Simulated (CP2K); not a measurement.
# C2H6BClFN (SMILES CC(Cl)B(N)F): PM6

Aim: the vertical electron affinity of C2H6BClFN at PM6, from 2 runs. 

The calculation is run with CP2K 2026.2.

2 further runs of the same task are left out: 2 that didn't finish.

**1. Starting point**

C2H6BClFN: 12 atoms, total charge 0, spin state singlet. SMILES: `CC(Cl)B(N)F`. The shape comes from a force field and isn't a relaxed structure. This is one conformer, not always the lowest.

Bond lengths: C1–C2 1.471 Å, C2–Cl3 1.775 Å, C2–B4 1.601 Å, B4–N5 1.473 Å, B4–F6 1.494 Å, C1–H7 1.161 Å, C1–H8 1.103 Å, C1–H9 1.139 Å, C2–H10 1.106 Å, N5–H11 1.057 Å, N5–H12 1.015 Å. Some angles: C1–C2–Cl3 110.3°, C1–C2–B4 112.0°, Cl3–C2–B4 109.8°, C2–B4–N5 124.2°, C2–B4–F6 115.5°, N5–B4–F6 120.2°, C1–C2–H10 110.2°, Cl3–C2–H10 107.8°, B4–C2–H10 106.6°, C2–C1–H7 108.9°.

**2. Energy and forces at PM6**

File molecule.inp:

```
&GLOBAL
   PROJECT_NAME molecule
   RUN_TYPE ENERGY_FORCE
   PRINT_LEVEL MEDIUM
&END GLOBAL

&FORCE_EVAL
   METHOD Quickstep
   &DFT
      # Quickstep
      &QS
         METHOD PM6
         EPS_DEFAULT 1.0E-10
         &SE
            &COULOMB
               CUTOFF [angstrom] 50
               RC_RANGE [angstrom] 0
            &END COULOMB
            &EXCHANGE
               CUTOFF [angstrom] 50
               RC_RANGE [angstrom] 0
            &END EXCHANGE
         &END SE
      &END QS
      # isolated system
      &POISSON
         PERIODIC NONE
         POISSON_SOLVER ANALYTIC
      &END POISSON
      &SCF
         SCF_GUESS ATOMIC
         EPS_SCF 1.0E-06
         MAX_SCF 80
         ADDED_MOS 8
         &DIAGONALIZATION
            ALGORITHM STANDARD
         &END DIAGONALIZATION
         &MIXING
            METHOD DIRECT_P_MIXING
            ALPHA 0.4
         &END MIXING
      &END SCF
      # extra output
      &PRINT
         &MOMENTS
            PERIODIC F
            REFERENCE COM
            MAX_MOMENT 1
         &END MOMENTS
         &MO ON
            ENERGIES T
            OCCUPATION_NUMBERS T
            NDIGITS 6
            &EACH
               QS_SCF 0
            &END EACH
            ADD_LAST NUMERIC
         &END MO
         &HIRSHFELD OFF
         &END HIRSHFELD
      &END PRINT
   &END DFT
   &SUBSYS
      &CELL
         ABC 14.5 13.7 13.4
         PERIODIC NONE
      &END CELL
      &COORD
         UNIT bohr
         C     -2.3031982     1.4666164    -1.0351920
         C     -0.0170075     1.1589690     0.5164621
         Cl    -0.4352039     2.6216171     3.5069537
         B      0.7103481    -1.7527210     0.8938405
         N      3.0294200    -2.9268078    -0.1033680
         F     -1.2466523    -3.3376343     2.1694056
         H     -2.6909700     3.6084320    -1.3152494
         H     -2.0958952     0.7067576    -2.9651693
         H     -4.0576199     0.7398278    -0.0234326
         H      1.6168497     2.0681163    -0.4180074
         H      4.4879106    -1.9186389     0.8154168
         H      3.1471499    -2.5386581    -1.9775984
      &END COORD
      &TOPOLOGY
         &CENTER_COORDINATES
         &END CENTER_COORDINATES
      &END TOPOLOGY
   &END SUBSYS
   &PRINT
      &FORCES ON
      &END FORCES
   &END PRINT
&END FORCE_EVAL
```

Launch:

```bash
$ OMP_NUM_THREADS=1 cp2k.psmp -i molecule.inp -o molecule.out
```

Log:

```text
CP2K| version string:                                       CP2K version 2026.2
[...]
 GLOBAL| Method name                                                        CP2K
[...]
 GLOBAL| Run type                                                   ENERGY_FORCE
[...]
                             - Atoms:                                         12
[...]
                             - Spherical basis functions:                     35
[...]
 Number of electrons:                                                         36
[...]
     1 P_Mix/Diag. 0.40E+00    0.0     0.82279748       -39.8200993224 -3.98E+01
[...]
    18 DIIS/Diag.  0.22E-06    0.0     0.00000046       -47.3783011594 -4.46E-12
  *** SCF run converged in    18 steps ***
  Core-core repulsion energy [eV]:                           2927.81757466180579
  Core Hamiltonian energy [eV]:                             -2102.32470834876904
  Two-electron integral energy [eV]:                        -4229.44401126655157
  Electronic energy [eV]:                                   -4217.04671398204482
  Total energy [eV]:                                        -1289.22913932023903
  Atomic reference energy [eV]:                              1284.67804216946229
  Heat of formation [kcal/mol]:                              -104.95080184834134
[...]
 SE_DIPOLE| Moment [Debye]         -1.65591962      -2.47126888       3.19740179
 SE_DIPOLE| Derivative [a.u.]       0.00000000       0.00000000       0.00000000
 ENERGY| Total FORCE_EVAL ( QS ) energy [hartree]            -47.378301159410654
 FORCES| Atomic forces [hartree/bohr]
 FORCES|   Atom     x               y               z               |f|
 FORCES|      1 -3.25295344E-02  2.62059042E-02 -8.02541933E-03   4.25361891E-02
 FORCES|      2  1.86476745E-02 -6.13332411E-03  5.51515348E-03   2.03904474E-02
 FORCES|      3  1.40211878E-03 -2.19489638E-03  5.59436645E-03   6.17093536E-03
 FORCES|      4 -7.25529196E-02 -4.65408733E-02  3.84405276E-02   9.43803644E-02
 FORCES|      5  8.46008665E-03  1.46590845E-02  1.41151039E-02   2.20385567E-02
 FORCES|      6  6.42871717E-02  4.90039571E-02 -3.86844470E-02   8.96142550E-02
 FORCES|      7  1.30392515E-03 -2.42547722E-02  1.96920284E-03   2.43694882E-02
 FORCES|      8 -5.12818167E-03 -2.28691369E-03  5.65498682E-03   7.96913405E-03
 FORCES|      9  1.34231022E-02  2.61168252E-03 -1.33110000E-02   1.90835867E-02
 FORCES|     10  4.95944306E-03  5.47776208E-03  5.77869520E-04   7.41187466E-03
 FORCES|     11 -6.08254245E-03 -1.38129029E-02 -1.05825479E-02   1.84332289E-02
 FORCES|     12  3.80965606E-03 -2.73470781E-03 -1.26379644E-03   4.85688044E-03
 FORCES| Sum    -4.85722573E-16  3.05311332E-16  6.93889390E-16
[...]
```

It took 0.3 s on 1 thread of Arm Neoverse V1, shared host.

**3. The doublet anion at the same level**

File calc.inp:

```
&GLOBAL
   PROJECT_NAME calc
   RUN_TYPE ENERGY_FORCE
   PRINT_LEVEL MEDIUM
&END

&FORCE_EVAL
   METHOD QUICKSTEP
   &DFT
      CHARGE -1
      MULTIPLICITY 2
      LSD T
      &QS
         METHOD PM6
         EPS_DEFAULT 1.0E-10
         &SE
            &COULOMB
               CUTOFF [angstrom] 50
               RC_RANGE [angstrom] 0
            &END
            &EXCHANGE
               CUTOFF [angstrom] 50
               RC_RANGE [angstrom] 0
            &END
         &END
      &END
      # cluster boundary conditions
      &POISSON
         PERIODIC NONE
         POISSON_SOLVER ANALYTIC
      &END
      # self-consistent field
      &SCF
         SCF_GUESS ATOMIC
         EPS_SCF 1.0E-06
         MAX_SCF 150
         ADDED_MOS 4
         &DIAGONALIZATION
            ALGORITHM STANDARD
         &END
         &MIXING
            METHOD DIRECT_P_MIXING
            ALPHA 0.4
         &END
      &END
      &PRINT
         &MOMENTS
            PERIODIC F
            REFERENCE COM
            MAX_MOMENT 1
         &END
         &MO ON
            ENERGIES T
            OCCUPATION_NUMBERS T
            NDIGITS 6
            &EACH
               QS_SCF 0
            &END
            ADD_LAST NUMERIC
         &END
         &HIRSHFELD OFF
         &END
      &END
   &END
   &SUBSYS
      # box in angstrom
      &CELL
         ABC 14.5 13.7 13.4
         PERIODIC NONE
      &END
      &COORD
         UNIT bohr
         C     -2.3031982     1.4666164    -1.0351920
         C     -0.0170075     1.1589690     0.5164621
         Cl    -0.4352039     2.6216171     3.5069537
         B      0.7103481    -1.7527210     0.8938405
         N      3.0294200    -2.9268078    -0.1033680
         F     -1.2466523    -3.3376343     2.1694056
         H     -2.6909700     3.6084320    -1.3152494
         H     -2.0958952     0.7067576    -2.9651693
         H     -4.0576199     0.7398278    -0.0234326
         H      1.6168497     2.0681163    -0.4180074
         H      4.4879106    -1.9186389     0.8154168
         H      3.1471499    -2.5386581    -1.9775984
      &END
      &TOPOLOGY
         &CENTER_COORDINATES
         &END
      &END
   &END
   # extra output
   &PRINT
      &FORCES ON
      &END
   &END
&END
```

Launch:

```bash
$ OMP_NUM_THREADS=1 cp2k.psmp -i calc.inp -o calc.out
```

Log:

```text
CP2K| version string:                                       CP2K version 2026.2
[...]
 GLOBAL| Method name                                                        CP2K
[...]
 GLOBAL| Run type                                                   ENERGY_FORCE
[...]
                             - Atoms:                                         12
[...]
                             - Spherical basis functions:                     35
[...]
 Number of electrons:                                                         19
[...]
     1 P_Mix/Diag. 0.40E+00    0.0     0.54958911       -39.5343050575 -3.95E+01
[...]
    56 DIIS/Diag.  0.15E-04    0.0     0.00000065       -47.3596914600 -6.06E-10
  *** SCF run converged in    56 steps ***
  Core-core repulsion energy [eV]:                           2927.81757466180579
  Core Hamiltonian energy [eV]:                             -2132.90091343806125
  Two-electron integral energy [eV]:                        -4167.27880973957235
  Electronic energy [eV]:                                   -4216.54031830784697
  Total energy [eV]:                                        -1288.72274364604186
  Atomic reference energy [eV]:                              1284.67804216946229
  Heat of formation [kcal/mol]:                               -93.27303925642509
[...]
 SE_DIPOLE| Moment [Debye]         -0.26992433      -2.75195910       3.36027758
 SE_DIPOLE| Derivative [a.u.]       0.00000000       0.00000000       0.00000000
 ENERGY| Total FORCE_EVAL ( QS ) energy [hartree]            -47.359691460002935
 FORCES| Atomic forces [hartree/bohr]
 FORCES|   Atom     x               y               z               |f|
 FORCES|      1 -3.87639456E-02  3.16506703E-02 -1.63307427E-02   5.26412535E-02
 FORCES|      2  1.47019733E-02 -6.22721381E-03 -3.98891936E-02   4.29659630E-02
 FORCES|      3 -3.31921329E-03  1.99829327E-02  4.32587778E-02   4.77666895E-02
 FORCES|      4 -5.37218975E-02 -2.92221936E-02  6.79007607E-02   9.13810274E-02
 FORCES|      5  2.79318698E-02 -1.34420665E-02 -1.02190175E-02   3.26390383E-02
 FORCES|      6  4.61173629E-02  2.98559739E-02 -3.65904848E-02   6.60079837E-02
 FORCES|      7  2.07999056E-03 -2.57987916E-02  2.87504245E-03   2.60416949E-02
 FORCES|      8 -4.66414737E-03 -2.71487151E-03  7.63024672E-03   9.34587946E-03
 FORCES|      9  1.72017860E-02  2.41466190E-03 -1.26239063E-02   2.14731238E-02
 FORCES|     10  2.47407314E-03  2.84894368E-03  3.48569195E-03   5.13688295E-03
 FORCES|     11 -1.54784308E-02 -9.25599405E-03 -1.05096922E-02   2.08736407E-02
 FORCES|     12  5.44057889E-03 -9.20514211E-05  1.01251760E-03   5.53475962E-03
 FORCES| Sum    -7.77156117E-16 -6.76542156E-16  1.08940634E-15
[...]
```

Wall time 0.44 s (1 thread of Arm Neoverse V1, shared host).

**4. What came out**

Level: PM6.

```
                                                    quantity            value
                             singlet C2H6BClFN: total energy     -47.37830 Eh
                            singlet C2H6BClFN: dipole moment           4.37 D
                              singlet C2H6BClFN: HOMO energy         -9.94 eV
                              singlet C2H6BClFN: LUMO energy         -0.19 eV
                            singlet C2H6BClFN: HOMO–LUMO gap          9.76 eV
singlet C2H6BClFN: heat of formation at this unrelaxed shape  -105.0 kcal/mol
                 singlet C2H6BClFN: largest force on an atom       4.853 eV/Å
                                 doublet anion: total energy     -47.35969 Eh
           doublet anion: HOMO energy (highest over α and β)          0.06 eV
            doublet anion: LUMO energy (lowest over α and β)          5.20 eV
    doublet anion: heat of formation at this unrelaxed shape   -93.3 kcal/mol
                     doublet anion: largest force on an atom       4.699 eV/Å
           vertical electron affinity (to the doublet anion)        -0.506 eV
```

In words: The anion lies 0.51 eV (48.9 kJ/mol) above the neutral: the electron isn't bound at this level. The largest force (singlet C2H6BClFN) is 4.85 eV/Å: the shape isn't a stationary point for this species at this level. The HOMO (doublet anion) lies at positive energy, 0.06 eV: the electron is unbound at this level or held by a compact basis; values depend on the basis.
